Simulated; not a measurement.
# Cd3SeS2: a trial structure relaxed

The task: take a trial cell of Cd3SeS2 to zero force and stress.

Computed with an electronic-structure code (DFT PBE, scalar-relativistic, plane waves, PAW, unless a step's input says otherwise).

## (1) The starting structure

The structure is tetragonal, space group I-4m2 (No. 119). Conventional cell: a = 4.112 Å, b = 4.112 Å, c = 17.445 Å, α = 90.00°, β = 90.00°, γ = 90.00°. Cd (site symmetry 2mm) has 2 Se at 2.52 Å and 2 S at 2.52 Å as nearest neighbours. Around Cd (site symmetry -4m2) lie 4 S at 2.52 Å. Around Se (site symmetry -4m2) lie 4 Cd at 2.52 Å. S (site symmetry 2mm) is surrounded by 4 Cd at 2.52 Å.

Structure file:

```xyz
6
Lattice="-2.0559 2.0559 8.7224 2.0559 -2.0559 8.7224 2.0559 2.0559 -8.7224" Properties=species:S:1:pos:R:3 pbc="T T T"
Cd    0.0000    0.0000   14.5374
Cd    0.0000    0.0000    8.7224
Cd    0.0000    0.0000    2.9075
Se    0.0000    2.0559    4.3612
S     2.0559    0.0000    7.2687
S     2.0559    0.0000    1.4537
```

The start is an ordering of an alloy on its end members' structure types: elements ordered on the sites of the CdS type, S/Se on S (I-4m2, No. 119).

## (2) Probe: one point on a coarse mesh

input.yaml

```yaml
crystal:
  lattice:
    - [-2.05589957, 2.05589957, 8.72244316]
    - [2.05589957, -2.05589957, 8.72244316]
    - [2.05589957, 2.05589957, -8.72244316]
  atoms:
    - { symbol: Cd, position: [0.83333333, 0.83333333, 0.0] }
    - { symbol: Cd, position: [0.5, 0.5, 0.0] }
    - { symbol: Cd, position: [0.16666667, 0.16666667, 0.0] }
    - { symbol: Se, position: [0.75, 0.25, 0.5] }
    - { symbol: S, position: [0.41666667, 0.91666667, 0.5] }
    - { symbol: S, position: [0.08333333, 0.58333333, 0.5] }
basis:
  ecutwfc: 420
kpoints:
  mp_grid: { grid: [6, 6, 6] }
hamiltonian:
  xc: pbe
scf:
  occupations: { method: gaussian, width: 0.1 }
  lower_state_search: "off"
output:
  forces: true
  stress: true
  eigenvalues: true
```

The run is started by

```console
dft run input.yaml --threads 1 --pin off --max-ram 2560MiB --backend cpu --events-out ev --progress --plain --runs-dir out
```

The log of the run (excerpt; [...] marks lines left out):

```text
Warning: RAYON_NUM_THREADS=1 ignored (pool sized by the plan → 1); use --threads N
[...]
Pseudopotentials: kind: paw
Pseudopotential: Cd, paw, valence charge 20, recommended cutoff 420 eV (normal), Cd.paw
Pseudopotential: Se, paw, valence charge 16, recommended cutoff 420 eV (normal), Se.paw
Pseudopotential: S, paw, valence charge 6, recommended cutoff 420 eV (normal), S.paw
Functional definition: PBE
[...]
Crystal: 6 atoms, lattice volume = 147.469 Å³
Basis set: ecut = 420 eV, 2865 PW (Γ), FFT grids on a1+a3, a2+a3, a3, exchange–correlation on 60×60×128 points (8 copies of the dense FFT grid, shifted against one another)
Bands: 53, of which v1, the nominal top of the filled ones, is band 44 counted from 1 (43 counted from 0)
Symmetry: 8 space group operations
Space group: I-4m2 (ITA 119), of the structure as read, at distance tolerance 5.3e-5 Å
k-points: 30 of 216 (time reversal used)
[...]
SCF iter   1: F=—  HF=-32040.045028 eV  |F-HF|=—  |Δ(HF+E_count)|=         —  Δρ=7.01e-4  dr2=8.94e-4  ethr=1.77e-3  ⟨swp⟩=6.4  Hψ=5636  notcnv=0  defer=2
[...]
SCF iter   7: F=-32040.047495 eV  HF=-32040.047495 eV  |F-HF|=9.00e-9  |Δ(HF+E_count)|=   1.57e-7  Δρ=2.51e-6  dr2=1.06e-8  ethr=1.14e-10  ⟨swp⟩=7.3  Hψ=5963  notcnv=0
[...]
SCF converged after 7 iterations
Free energy (F): -32040.047495 eV
[...]
E sigma→0 (E₀):  -32040.047495 eV
Fermi energy:    8.432610 eV
[...]
--- Forces (eV/Å), atoms counted from 1 ---
  atom   1  Cd    -0.00000000     0.00000000     0.79427994
  atom   2  Cd    -0.00000000     0.00000000    -0.00000000
  atom   3  Cd    -0.00000000     0.00000000    -0.79427994
  atom   4  Se     0.00000000     0.00000000     0.00000000
  atom   5  S      0.00000000    -0.00000000     0.08849865
  atom   6  S      0.00000000    -0.00000000    -0.08849865
[...]
--- Stress (GPa, compression-positive) ---
        6.746729       0.000000      -0.000000
        0.000000       6.746729       0.000000
        0.000000       0.000000       6.672530
  P = ⅓ Tr σ = 6.7220 GPa (67.220 kbar)
--- Band table (eV; the first three rows and the last of 30) ---
[...]
```

Wall time 8.9 s (1 thread of Intel Xeon Gold 6455B (Sapphire Rapids), shared host); peak memory 0.49 GiB.

From the probe: pressure 6.7 GPa, largest force 0.79 eV/Å, gap on this mesh 1.06 eV. A cheap, loose relaxation comes first.

## (3) Coarse relaxation

Edit input.yaml of step 2 so:

```diff
@@ -25 +25,6 @@
   eigenvalues: true
+relax:
+  adjacent_minimum: "off"
+  f_tol: 0.04
+  max_steps: 70
+  cell: { stress_tol: 0.4 }
```

The run is started by

```console
dft run input.yaml --threads 1 --pin off --max-ram 2560MiB --backend cpu --events-out ev --progress --plain --runs-dir out
```

The log of the run:

```text
Warning: RAYON_NUM_THREADS=1 ignored (pool sized by the plan → 1); use --threads N
basis.fft_grid_basis auto: the FFT boxes are laid along the combinations [[1, 0, 1], [0, 1, 1], [0, 0, 1]] of the cell's own vectors, 4.112, 4.112 and 9.194 Å long. The dense box has 30×30×64 points. Along the cell's own vectors, as sized, it would have 64×64×64, 4.55 times as many. Of the 8 symmetry operations that the crystal satisfies within crystal.symmetry.tolerance (time reversal apart; of a slab, those that keep its plane) the dense box along the cell's own vectors carries 8, and the one as laid loses 6 of those. basis.fft_grid_basis: typed keeps the cell's own vectors: state it where this run's energies or levels are differenced outside the engine with another run's, or held beside a run that keeps those vectors.
Engine: dft, x86_64-unknown-linux-gnu
[... 5 set-up lines as earlier in the session ...]
  parameter kappa = 0.804
  parameter beta = 0.06672455060314922
  exchange = pbe_x(kappa = kappa, mu = beta*pi^2/3)
  correlation = pbe_c(beta = beta)
Crystal: 6 atoms, lattice volume = 147.469 Å³
Basis set: ecut = 420 eV, 2865 PW (Γ), FFT grids on a1+a3, a2+a3, a3, exchange–correlation on 60×60×128 points (8 copies of the dense FFT grid, shifted against one another)
Bands: 53, of which v1, the nominal top of the filled ones, is band 44 counted from 1 (43 counted from 0)
[... 2 set-up lines as earlier in the session ...]
k-points: 30 of 216 (time reversal used)
Non-local potential: Cd, projectors of the file, l = 0: 3, l = 1: 2, l = 2: 2, l = 3: 1
Non-local potential: Se, projectors of the file, l = 0: 2, l = 1: 2, l = 2: 3, l = 3: 1
Non-local potential: S, projectors of the file, l = 0: 2, l = 1: 2, l = 2: 2
PAW form: soft (Blöchl's): semilocal exchange-correlation on the pseudo side does not see the compensation charge
PAW one-centre angular grid: Cd, 590 points (default); XC on 64 Gauss nodes
PAW one-centre angular grid: Se, 590 points (default); XC on 64 Gauss nodes
PAW one-centre angular grid: S, 110 points (default); XC on 64 Gauss nodes
Initial density: superposition of atomic densities (neutral atoms: chi_scale 0, normalization atom), corrected by the library's trained network
Initial wavefunctions: pseudopotential atomic-orbital guess
Functional: x = pbe(κ = 0.804, μ = 0.2195149727645171), c = pbe(β = 0.06672455060314922)
SCF iter   1: F=—  HF=-32040.045028 eV  |F-HF|=—  |Δ(HF+E_count)|=         —  Δρ=7.01e-4  dr2=8.94e-4  ethr=1.77e-3  ⟨swp⟩=6.4  Hψ=5636  notcnv=0  defer=2
preconditioner: auto → Resta (q_TF=auto, 2.503 Å⁻¹)  ε∞=4.6  [insulator: Δε(μ)=1.060 eV  Ē_g=11.850 eV  σ=0.100 eV  W_gap=1.00  n_scr=42 (ndim 8)  ℏωp=22.5 eV  f_vac=0.143  D(μ)=0.00/eV (n_scr^D=0)  ε∞_Penn≈4.6]
SCF iter   2: F=—  HF=-32040.047501 eV  |F-HF|=—  |Δ(HF+E_count)|=   2.47e-3  Δρ=3.59e-4  dr2=2.91e-4  ethr=1.02e-6  ⟨swp⟩=2.7  Hψ=3222  notcnv=0  defer=3
SCF iter   3: F=—  HF=-32040.047536 eV  |F-HF|=—  |Δ(HF+E_count)|=   3.48e-5  Δρ=1.35e-4  dr2=3.55e-5  ethr=3.31e-7  ⟨swp⟩=2.0  Hψ=2309  notcnv=0  defer=3
SCF iter   4: F=—  HF=-32040.047488 eV  |F-HF|=—  |Δ(HF+E_count)|=   4.77e-5  Δρ=6.01e-5  dr2=6.60e-6  ethr=4.03e-8  ⟨swp⟩=2.0  Hψ=2459  notcnv=0  defer=3
SCF iter   5: F=—  HF=-32040.047494 eV  |F-HF|=—  |Δ(HF+E_count)|=   6.11e-6  Δρ=2.68e-5  dr2=1.19e-6  ethr=7.50e-9  ⟨swp⟩=2.0  Hψ=2459  notcnv=0  defer=3
SCF iter   6: F=—  HF=-32040.047495 eV  |F-HF|=—  |Δ(HF+E_count)|=   8.43e-7  Δρ=8.40e-6  dr2=1.19e-7  ethr=1.35e-9  ⟨swp⟩=2.0  Hψ=2459  notcnv=0  defer=3
SCF iter   7: F=-32040.047495 eV  HF=-32040.047495 eV  |F-HF|=9.02e-9  |Δ(HF+E_count)|=   1.57e-7  Δρ=2.51e-6  dr2=1.05e-8  ethr=1.14e-10  ⟨swp⟩=8.1  Hψ=6460  notcnv=0
SCF 1 converged in 7 iterations: F = -32040.047495 eV  dr2 = 1.05e-8
relax step   1: F+E_penalty+E_count = -32040.04749505 eV  Δ(F+E_penalty+E_count) = +0.000e0 eV  max|allowed force component| = 7.943e-1 eV/Å  Δτ_max = 0.0000 Å  P = +6.722 GPa  Ω = 147.469 Å³  (7 SCF iters, dr2 threshold 1.00e-7 eV, accepted)
Crystal: 6 atoms, lattice volume = 164.620 Å³
Basis set: ecut = 420 eV, 3183 PW (Γ), FFT grids on a1+a3, a2+a3, a3, exchange–correlation on 60×60×128 points (8 copies of the dense FFT grid, shifted against one another)
Initial density: handed on by an earlier stage of this run
Initial wavefunctions: those handed on with the density
iter 1 solved again at ethr=1.16e-4 eV; its pass at ethr=3.10e-3 eV (dr2=1.02e-1 eV) is discarded
SCF iter   1: F=—  HF=-32040.433399 eV  |F-HF|=—  |Δ(HF+E_count)|=         —  Δρ=8.05e-3  dr2=1.02e-1  ethr=1.16e-4  ⟨swp⟩=1.2  Hψ=8445  notcnv=0
preconditioner: auto → Resta (q_TF=auto, 2.458 Å⁻¹)  ε∞=4.5  [insulator: Δε(μ)=0.813 eV  Ē_g=11.382 eV  σ=0.100 eV  W_gap=1.00  n_scr=42 (ndim 8)  ℏωp=21.3 eV  f_vac=0.185  D(μ)=0.00/eV (n_scr^D=0)  ε∞_Penn≈4.5]
SCF iter   2: F=—  HF=-32040.411070 eV  |F-HF|=—  |Δ(HF+E_count)|=   2.23e-2  Δρ=4.09e-3  dr2=2.15e-2  ethr=1.16e-4  ⟨swp⟩=2.3  Hψ=2035  notcnv=0
SCF iter   3: F=—  HF=-32040.409425 eV  |F-HF|=—  |Δ(HF+E_count)|=   1.65e-3  Δρ=1.08e-3  dr2=2.94e-3  ethr=2.45e-5  ⟨swp⟩=2.1  Hψ=2302  notcnv=0
SCF iter   4: F=—  HF=-32040.410254 eV  |F-HF|=—  |Δ(HF+E_count)|=   8.30e-4  Δρ=3.57e-4  dr2=3.97e-4  ethr=3.34e-6  ⟨swp⟩=2.0  Hψ=2628  notcnv=0  defer=1
SCF iter   5: F=—  HF=-32040.410278 eV  |F-HF|=—  |Δ(HF+E_count)|=   2.40e-5  Δρ=1.82e-4  dr2=5.49e-5  ethr=4.51e-7  ⟨swp⟩=2.0  Hψ=2879  notcnv=0  defer=1
SCF iter   6: F=—  HF=-32040.410364 eV  |F-HF|=—  |Δ(HF+E_count)|=   8.53e-5  Δρ=7.13e-5  dr2=1.04e-5  ethr=6.24e-8  ⟨swp⟩=2.0  Hψ=2596  notcnv=0  defer=1
SCF iter   7: F=—  HF=-32040.410386 eV  |F-HF|=—  |Δ(HF+E_count)|=   2.26e-5  Δρ=2.71e-5  dr2=1.17e-6  ethr=1.18e-8  ⟨swp⟩=2.0  Hψ=2548  notcnv=0  defer=1
SCF iter   8: F=-32040.410388 eV  HF=-32040.410388 eV  |F-HF|=2.28e-7  |Δ(HF+E_count)|=   1.62e-6  Δρ=1.07e-5  dr2=1.99e-7  ethr=6.82e-10  ⟨swp⟩=7.2  Hψ=7112  notcnv=0
SCF 2 converged in 8 iterations: F = -32040.410388 eV  dr2 = 1.99e-7
relax step   2: F+E_penalty+E_count = -32040.41038802 eV  Δ(F+E_penalty+E_count) = -3.629e-1 eV  max|allowed force component| = 1.614e-1 eV/Å  Δτ_max = 0.1269 Å  P = -0.396 GPa  Ω = 164.620 Å³  energy of the carried Pulay correction = -3.715e-3 eV  (8 SCF iters, dr2 threshold 6.00e-7 eV, accepted)
Crystal: 6 atoms, lattice volume = 163.695 Å³
iter 1 solved again at ethr=2.75e-6 eV; its pass at ethr=3.10e-3 eV (dr2=2.42e-3 eV) is discarded
SCF iter   1: F=—  HF=-32040.419621 eV  |F-HF|=—  |Δ(HF+E_count)|=         —  Δρ=1.65e-3  dr2=2.52e-3  ethr=2.75e-6  ⟨swp⟩=2.0  Hψ=6890  notcnv=0
preconditioner: auto → Resta (q_TF=auto, 2.460 Å⁻¹)  ε∞=4.5  [insulator: Δε(μ)=0.784 eV  Ē_g=11.402 eV  σ=0.100 eV  W_gap=1.00  n_scr=42 (ndim 8)  ℏωp=21.3 eV  f_vac=0.172  D(μ)=0.00/eV (n_scr^D=0)  ε∞_Penn≈4.5]
SCF iter   2: F=—  HF=-32040.419083 eV  |F-HF|=—  |Δ(HF+E_count)|=   5.39e-4  Δρ=8.43e-4  dr2=6.12e-4  ethr=2.75e-6  ⟨swp⟩=2.1  Hψ=1945  notcnv=0
SCF iter   3: F=—  HF=-32040.419025 eV  |F-HF|=—  |Δ(HF+E_count)|=   5.78e-5  Δρ=1.60e-4  dr2=6.56e-5  ethr=6.96e-7  ⟨swp⟩=2.1  Hψ=2238  notcnv=0
SCF iter   4: F=—  HF=-32040.418930 eV  |F-HF|=—  |Δ(HF+E_count)|=   9.55e-5  Δρ=5.91e-5  dr2=9.54e-6  ethr=7.45e-8  ⟨swp⟩=2.0  Hψ=2750  notcnv=0
SCF iter   5: F=—  HF=-32040.418926 eV  |F-HF|=—  |Δ(HF+E_count)|=   3.71e-6  Δρ=2.88e-5  dr2=1.35e-6  ethr=1.08e-8  ⟨swp⟩=2.0  Hψ=2616  notcnv=0
SCF iter   6: F=-32040.418928 eV  HF=-32040.418928 eV  |F-HF|=1.96e-7  |Δ(HF+E_count)|=   1.73e-6  Δρ=9.16e-6  dr2=1.78e-7  ethr=6.82e-10  ⟨swp⟩=6.5  Hψ=6696  notcnv=0
SCF 3 converged in 6 iterations: F = -32040.418928 eV  dr2 = 1.78e-7
relax step   3: F+E_penalty+E_count = -32040.41892789 eV  Δ(F+E_penalty+E_count) = -8.540e-3 eV  max|allowed force component| = 2.091e-2 eV/Å  Δτ_max = 0.0272 Å  P = -0.119 GPa  Ω = 163.695 Å³  energy of the carried Pulay correction = -3.531e-3 eV  (6 SCF iters, dr2 threshold 6.00e-7 eV, accepted)
Initial wavefunctions: pseudopotential atomic-orbital guess (no wavefunctions were taken with the density)
iter 1 solved again at ethr=1.94e-7 eV; its pass at ethr=3.10e-3 eV (dr2=1.70e-4 eV) is discarded
SCF iter   1: F=—  HF=-32040.409839 eV  |F-HF|=—  |Δ(HF+E_count)|=         —  Δρ=5.37e-4  dr2=2.25e-5  ethr=1.94e-7  ⟨swp⟩=3.0  Hψ=9542  notcnv=0
preconditioner: auto → Resta (q_TF=auto, 2.460 Å⁻¹)  ε∞=4.5  [insulator: Δε(μ)=0.792 eV  Ē_g=11.402 eV  σ=0.100 eV  W_gap=1.00  n_scr=42 (ndim 8)  ℏωp=21.3 eV  f_vac=0.172  D(μ)=0.00/eV (n_scr^D=0)  ε∞_Penn≈4.5]
SCF iter   2: F=—  HF=-32040.418729 eV  |F-HF|=—  |Δ(HF+E_count)|=   8.89e-3  Δρ=2.69e-4  dr2=4.85e-6  ethr=2.56e-8  ⟨swp⟩=2.0  Hψ=2394  notcnv=0
SCF iter   3: F=—  HF=-32040.421726 eV  |F-HF|=—  |Δ(HF+E_count)|=   3.00e-3  Δρ=5.19e-5  dr2=2.29e-7  ethr=5.52e-9  ⟨swp⟩=2.0  Hψ=2386  notcnv=0
SCF iter   4: F=—  HF=-32040.421835 eV  |F-HF|=—  |Δ(HF+E_count)|=   1.08e-4  Δρ=3.54e-6  dr2=1.34e-8  ethr=2.60e-10  ⟨swp⟩=2.0  Hψ=2550  notcnv=0
SCF iter   5: F=—  HF=-32040.421835 eV  |F-HF|=—  |Δ(HF+E_count)|=   1.62e-7  Δρ=1.10e-6  dr2=4.13e-9  ethr=4.36e-12  ⟨swp⟩=4.9  Hψ=5741  notcnv=0
SCF iter   6: F=-32040.421835 eV  HF=-32040.421835 eV  |F-HF|=1.30e-9  |Δ(HF+E_count)|=   4.25e-9  Δρ=5.19e-7  dr2=1.01e-9  ethr=4.36e-12  ⟨swp⟩=4.1  Hψ=4328  notcnv=0
SCF 4 converged in 6 iterations: F = -32040.421835 eV  dr2 = 1.01e-9
relax step   4: F+E_penalty+E_count = -32040.42183491 eV  Δ(F+E_penalty+E_count) = -2.907e-3 eV  max|allowed force component| = 2.085e-2 eV/Å  Δτ_max = 0.0000 Å  P = -0.132 GPa  Ω = 163.695 Å³  stress off target by 1.37e-1 GPa  SCF on the basis re-selected at this cell (its energy is not comparable with the rows above)  (6 SCF iters)
basis re-selected at this cell: Δ(F+E_penalty+E_count) = -2.907e-3 eV, ΔP = -0.013 GPa vs the last step (what re-selecting the basis moved, of the pressure what is left beyond the Pulay correction that the steps carried, after the strain that the cell walked since its last selection, with what the two solves' SCF thresholds leave and, on support functions, any second-order correction that the steps lacked; it is no measure of the basis error at this ecutwfc). This SCF's stress stands 1.37e-1 GPa from its target on what of the cell is left free (relax.cell.stress_tol is 4.00e-1 GPa) and its largest allowed force component is 2.09e-2 eV/Å (relax.f_tol is 4.00e-2 eV/Å): within both
SCF converged after 6 iterations
Free energy (F): -32040.421835 eV
Harris-Foulkes:  -32040.421835 eV  (|F-HF|=1.30e-9)
Internal energy: -32040.421835 eV  (E = F + TS)
E sigma→0 (E₀):  -32040.421835 eV
Fermi energy:    6.842752 eV
--- Per-component energies (eV) ---
  E_band       = -1955.960083
  E_kinetic    = 1844.232701
  E_local      = -14912.751610  (includes V_loc(G=0)·N_el)
  E_nonlocal   = -437.792568
  E_hartree    = 6949.497580
  E_xc         = -827.204565
  E_vxc        = -935.918790  (∫ρ·V_xc dr)
  E_paw        = -15362.679156  (= ΣΔE_a)
  E_vpaw       = -1412.725962  (= ΣTr[D̂ρ^β])
  E_aug_tail   = -0.000594  (compensation charges beyond the density's cutoff)
  E_ewald      = -9293.723623
  E_smearing   = -0.000000  (= −TS)
  E_closure    = -0.000000  (closes the sum)
  Σ components = -32040.421835   (vs F -32040.421835, Δ=0.00e0)
--- Forces (eV/Å), atoms counted from 1 ---
  atom   1  Cd    -0.00000000     0.00000000    -0.02085397
  atom   2  Cd    -0.00000000    -0.00000000     0.00000000
  atom   3  Cd    -0.00000000     0.00000000     0.02085397
  atom   4  Se     0.00000000     0.00000000     0.00000000
  atom   5  S      0.00000000     0.00000000    -0.00038974
  atom   6  S      0.00000000    -0.00000000     0.00038974
  max |Σ_I F_I| component: 2.08e-17 eV/Å
--- Stress (GPa, compression-positive) ---
       -0.137471       0.000000       0.000000
        0.000000      -0.137471       0.000000
        0.000000       0.000000      -0.119984
  P = ⅓ Tr σ = -0.1316 GPa (-1.316 kbar)
--- Band table (eV; the first three rows and the last of 30) ---
  k-point 0: bands = ["-94.9298", "-94.9298", "-94.9281", "-56.0120", "-56.0120", "-56.0068", "-55.9976", "-55.9975", "-55.9958", "-55.9958", "-55.9900", "-55.9900", "-39.9299", "-39.9282", "-39.9282", "-39.9137", "-39.9109", "-5.7432", "-5.4027", "-5.3639", "-1.2324", "-1.2324", "-1.2265", "-1.0491", "-1.0411", "-1.0411", "-1.0188", "-1.0188", "-1.0056", "-0.8540", "-0.8512", "-0.8073", "-0.7916", "-0.7639", "-0.7073", "3.3394", "3.4220", "4.8825", "4.8825", "5.2145", "5.2145", "6.3901", "6.4431", "6.4431", "7.2336", "10.0740", "10.1709", "10.4887", "10.6979", "12.7361", "12.7361", "12.7413", "14.5467"]
  k-point 1: bands = ["-94.9298", "-94.9298", "-94.9281", "-56.0121", "-56.0120", "-56.0068", "-55.9976", "-55.9975", "-55.9958", "-55.9958", "-55.9901", "-55.9901", "-39.9299", "-39.9282", "-39.9282", "-39.9136", "-39.9109", "-5.6232", "-5.3696", "-5.3368", "-1.1749", "-1.1649", "-1.1581", "-1.0829", "-1.0760", "-1.0640", "-1.0600", "-0.9286", "-0.9091", "-0.8675", "-0.8354", "-0.8228", "-0.8122", "-0.6255", "-0.5620", "2.9989", "3.0714", "4.4547", "4.6556", "4.8502", "5.1777", "5.4046", "5.9047", "5.9465", "8.9001", "10.6290", "10.6883", "11.5228", "11.5946", "11.7102", "12.9612", "12.9862", "13.4833"]
  k-point 2: bands = ["-94.9298", "-94.9298", "-94.9280", "-56.0122", "-56.0121", "-56.0068", "-55.9976", "-55.9976", "-55.9959", "-55.9959", "-55.9902", "-55.9901", "-39.9299", "-39.9283", "-39.9283", "-39.9136", "-39.9109", "-5.3848", "-5.3040", "-5.2840", "-1.0899", "-1.0813", "-1.0497", "-1.0370", "-1.0278", "-1.0229", "-1.0022", "-0.8861", "-0.8857", "-0.8343", "-0.8327", "-0.8019", "-0.7462", "-0.4268", "-0.3789", "2.6860", "2.7198", "3.3584", "4.0058", "4.1052", "5.0330", "5.0923", "5.2504", "5.2810", "10.0811", "10.5335", "10.5931", "10.6473", "11.9888", "12.0114", "13.9958", "14.0781", "14.4252"]
  k-point 29: bands = ["-94.9298", "-94.9298", "-94.9281", "-56.0120", "-56.0120", "-56.0068", "-55.9976", "-55.9975", "-55.9958", "-55.9958", "-55.9900", "-55.9900", "-39.9299", "-39.9282", "-39.9282", "-39.9137", "-39.9109", "-5.6304", "-5.6160", "-5.2653", "-1.1922", "-1.1922", "-1.1609", "-1.1442", "-1.1442", "-1.1408", "-1.0385", "-0.9543", "-0.9543", "-0.8782", "-0.8540", "-0.8408", "-0.8275", "-0.7818", "-0.4721", "2.6470", "4.6546", "4.6546", "4.8799", "4.9049", "5.7362", "5.7362", "6.1190", "6.1190", "8.8760", "8.9522", "9.9062", "10.4462", "11.6819", "11.7351", "13.4018", "13.4018", "13.5240"]
--- Relaxed structure (3 steps of the walk, 3 accepted, 1 SCFs on fresh bases) ---
  F+E_penalty+E_count = -32040.42183491 eV   max|allowed force component| = 2.085e-2 eV/Å   (the final SCF, on the basis selected at the relaxed cell)
  cell:  # Å, volume = 163.6954 Å³
    - [-2.1305653898407617, 2.1305653898407617, 9.015438979214325]
    - [2.1305653898407617, -2.1305653898407617, 9.015438979214325]
    - [2.1305653898407617, 2.1305653898407617, -9.015438979214325]
  atoms:
    - { symbol: Cd, position: [0.8390510976344394, 0.8390510976344394, -1.6604614235916713e-32] }
    - { symbol: Cd, position: [0.5, 0.5, -8.597069422480691e-33] }
    - { symbol: Cd, position: [0.16094890236556061, 0.16094890236556061, 4.070966405760351e-33] }
    - { symbol: Se, position: [0.7500000000000001, 0.24999999999999994, 0.5000000000000001] }
    - { symbol: S, position: [0.4196253908375546, 0.9196253908375545, 0.5] }
    - { symbol: S, position: [0.08037460916244546, 0.5803746091624455, 0.5000000000000001] }
```

Run time: 46 s. Hardware: 1 thread of Intel Xeon Gold 6455B (Sapphire Rapids), shared host; peak memory 0.53 GiB.

Step by step:

```
step  E - E(step 1) (eV/cell)  largest force component (eV/Å)  pressure (GPa)  volume (Å³)
   1                   0.0000                          0.7943            6.72       147.47
   2                  -0.3629                          0.1614           -0.40       164.62
   3                  -0.3714                          0.0209           -0.12       163.70
   4                  -0.3743                          0.0209           -0.13       163.70
```

Step 1 is the start. Step 4 repeats the geometry before it on a plane-wave basis chosen anew for that cell, so its energy need not be comparable with the rows above.

Lengths and angles in the start's conventional setting:

|  | before | after | change |
| --- | --- | --- | --- |
| a (Å) | 4.112 | 4.261 | +3.6 % |
| b (Å) | 4.112 | 4.261 | +3.6 % |
| c (Å) | 17.445 | 18.031 | +3.4 % |
| volume (Å³/atom) | 24.58 | 27.28 | +11.0 % |
| shortest distance (Å) | 2.518 | 2.577 | +2.3 % |
| space group (0.01 Å) | I-4m2 | I-4m2 | same |

The run keeps the 8 symmetry operations of the start, so it could not have lowered the symmetry.

[end of part 1 of 2]
